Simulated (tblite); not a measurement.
# GFN1-xTB run of CHCl2NSi (SMILES N#C[SiH](Cl)Cl)

What is the vertical singlet–triplet gap of CHCl2NSi at GFN1-xTB? 

The results are computed with tblite 0.8.0.

30 further runs of the same task are left out: 30 set aside as unsound or not needed.

### Step 1. Starting point

CHCl2NSi has 6 atoms, charge 0, and is taken as a singlet. SMILES: `N#C[SiH](Cl)Cl`. The coordinates come from a GFN2-xTB relaxation.

Bond lengths: N1–C2 1.144 Å, C2–Si3 1.873 Å, Si3–Cl4 2.008 Å, Si3–Cl5 2.009 Å, Si3–H6 1.455 Å. Angles: N1–C2–Si3 179.5°, C2–Si3–Cl4 106.8°, C2–Si3–Cl5 107.2°, Cl4–Si3–Cl5 111.5°, C2–Si3–H6 107.6°, Cl4–Si3–H6 111.6°, Cl5–Si3–H6 111.7°.

### Step 2. Energy and forces at GFN1-xTB

Input file xtb_job.py:

```python
import json
import numpy as np
from ase import Atom, Atoms
from tblite.ase import TBLite
from ase.units import Debye

molecule = Atoms([
    Atom("N", (1.789120, -1.447950, 0.904670)),
    Atom("C", (0.955430, -0.765810, 0.519370)),
    Atom("Si", (-0.413680, 0.353680, -0.095890)),
    Atom("Cl", (-1.763340, -0.822790, -1.004030)),
    Atom("Cl", (0.415800, 1.653550, -1.383540)),
    Atom("H", (-0.983330, 1.029320, 1.059420)),
])
start = molecule.get_positions()

molecule.calc = TBLite(
    method="GFN1-xTB",
    charge=0,
    accuracy=0.1,
    spin_polarization=1.0,
    verbosity=0,
)
print(f"Energy: {molecule.get_potential_energy():.6f} eV")
print(f"Dipole: {np.linalg.norm(molecule.get_dipole_moment()) / Debye:.4f} D")
print("Charges:", np.round(molecule.get_charges(), 4))
print("Forces (eV/angstrom):")
for a, F in zip(molecule, molecule.get_forces()):
    print(f"{a.symbol:<2} {F[0]:11.6f} {F[1]:11.6f} {F[2]:11.6f}")
json.dump(dict(energy=molecule.get_potential_energy(), forces=molecule.get_forces().tolist(), dipole=molecule.get_dipole_moment().tolist(), charges=molecule.get_charges().tolist(),
               symbols=molecule.get_chemical_symbols(), start=start.tolist(), final=molecule.positions.tolist()), open("results.json", "w"))
```

On the command line:

```
$ python xtb_job.py
```

Output:

```text
Energy: -443.975098 eV
Dipole: 2.9169 D
Charges: [-0.2685  0.1317  0.3225 -0.0678 -0.0681 -0.0498]
Forces (eV/angstrom):
N     1.171389   -0.962868    0.518812
C    -1.217594    1.025618   -0.464878
Si    0.083911   -0.066958   -0.073820
Cl   -0.039795    0.052129    0.083367
Cl   -0.052864    0.019858    0.114779
H     0.054953   -0.067779   -0.178260
```

It took 0.33 s on 1 thread of Intel Xeon at 2.70GHz, shared host.

### Step 3. The triplet, same level

Input file script.py:

```python
import json
import numpy as np
from tblite.interface import Calculator

symbols = ["N", "C", "Si", "Cl", "Cl", "H"]
numbers = np.array([7, 6, 14, 17, 17, 1])
positions = np.array([  # bohr
    [3.380947, -2.736229, 1.709579],
    [1.805501, -1.447171, 0.981467],
    [-0.781742, 0.668358, -0.181206],
    [-3.332230, -1.554848, -1.897342],
    [0.785748, 3.124757, -2.614512],
    [-1.858224, 1.945133, 2.002014],
])

calculator = Calculator("GFN1-xTB", numbers, positions, charge=0, uhf=2)
calculator.set("verbosity", 0)
calculator.set("accuracy", 0.1)
calculator.add("spin-polarization", 1.0)
res = calculator.singlepoint()

print(f"Energy: {res.get('energy') * 27.211386:.8f} eV")
eps = np.atleast_2d(res.get("orbital-energies")) * 27.211386
occ = np.atleast_2d(res.get("orbital-occupations"))
filled = occ.sum(axis=0) if eps.shape[0] == 1 else occ[0]
homo = np.nonzero(filled > 0.5)[0].max()
print(f"HOMO {eps[0, homo]:.4f} eV")
if homo + 1 < eps.shape[1]:
    print(f"LUMO {eps[0, homo + 1]:.4f} eV, gap {eps[0, homo + 1] - eps[0, homo]:.4f} eV")
mu = res.get("dipole") * 2.541746
print(f"|mu|: {np.linalg.norm(mu):.4f} D, components " + " ".join(f"{c:.4f}" for c in mu))
q = res.get("charges")
g = res.get("gradient")
print("atom     charge      dE/dx        dE/dy        dE/dz   (Eh/bohr)")
for i, s in enumerate(symbols):
    print(f"{s:<2}{i + 1:<3} {q[i]:9.4f} {g[i, 0]:12.7f} {g[i, 1]:12.7f} {g[i, 2]:12.7f}")
print(f"gradient norm {np.linalg.norm(g):.6f} Eh/bohr")
out = {k: np.asarray(res.get(k)).tolist() for k in ("energy", "gradient", "charges", "dipole", "orbital-energies", "orbital-occupations")}
out.update(symbols=symbols, positions=(positions * 0.529177210903).tolist())
json.dump(out, open("results.json", "w"))
```

On the command line:

```
$ python script.py
```

Output:

```text
Energy: -439.16492463 eV
HOMO -7.4586 eV
LUMO -7.2541 eV, gap 0.2044 eV
|mu|: 2.9403 D, components -2.1840 1.9628 0.1525
atom     charge      dE/dx        dE/dy        dE/dz   (Eh/bohr)
N 1     -0.2478   -0.1040642    0.0846572   -0.0512780
C 2      0.0999    0.1192789   -0.0970499    0.0592320
Si3      0.3056   -0.0194633    0.0159127   -0.0070531
Cl4     -0.0674    0.0045516    0.0016021   -0.0028661
Cl5     -0.0684   -0.0011910   -0.0048000   -0.0022854
H 6     -0.0220    0.0008880   -0.0003222    0.0042506
gradient norm 0.220323 Eh/bohr
```

Run time: 0.18 s. Hardware: 1 thread of Intel Xeon at 2.70GHz, shared host.

### Step 4. Results

Level: GFN1-xTB.

| quantity | value |
| --- | --- |
| singlet: total energy | -16.31578 Eh |
| singlet: dipole moment | 2.92 D |
| singlet: largest force on an atom | 1.658 eV/Å |
| triplet: total energy | -16.13901 Eh |
| triplet: dipole moment | 2.94 D |
| triplet: HOMO energy (as the program lists it) | -7.46 eV |
| triplet: LUMO energy (as the program lists it) | -7.25 eV |
| triplet: largest force on an atom | 8.474 eV/Å |
| vertical energy of the triplet above the singlet | 4.810 eV |

In words: At this shape the triplet lies 4.81 eV (111 kcal/mol) above the singlet. The largest force (singlet) is 1.66 eV/Å: the shape isn't a stationary point for this species at this level. Mulliken charges (singlet) run from -0.27 on N1 to +0.32 on Si3.
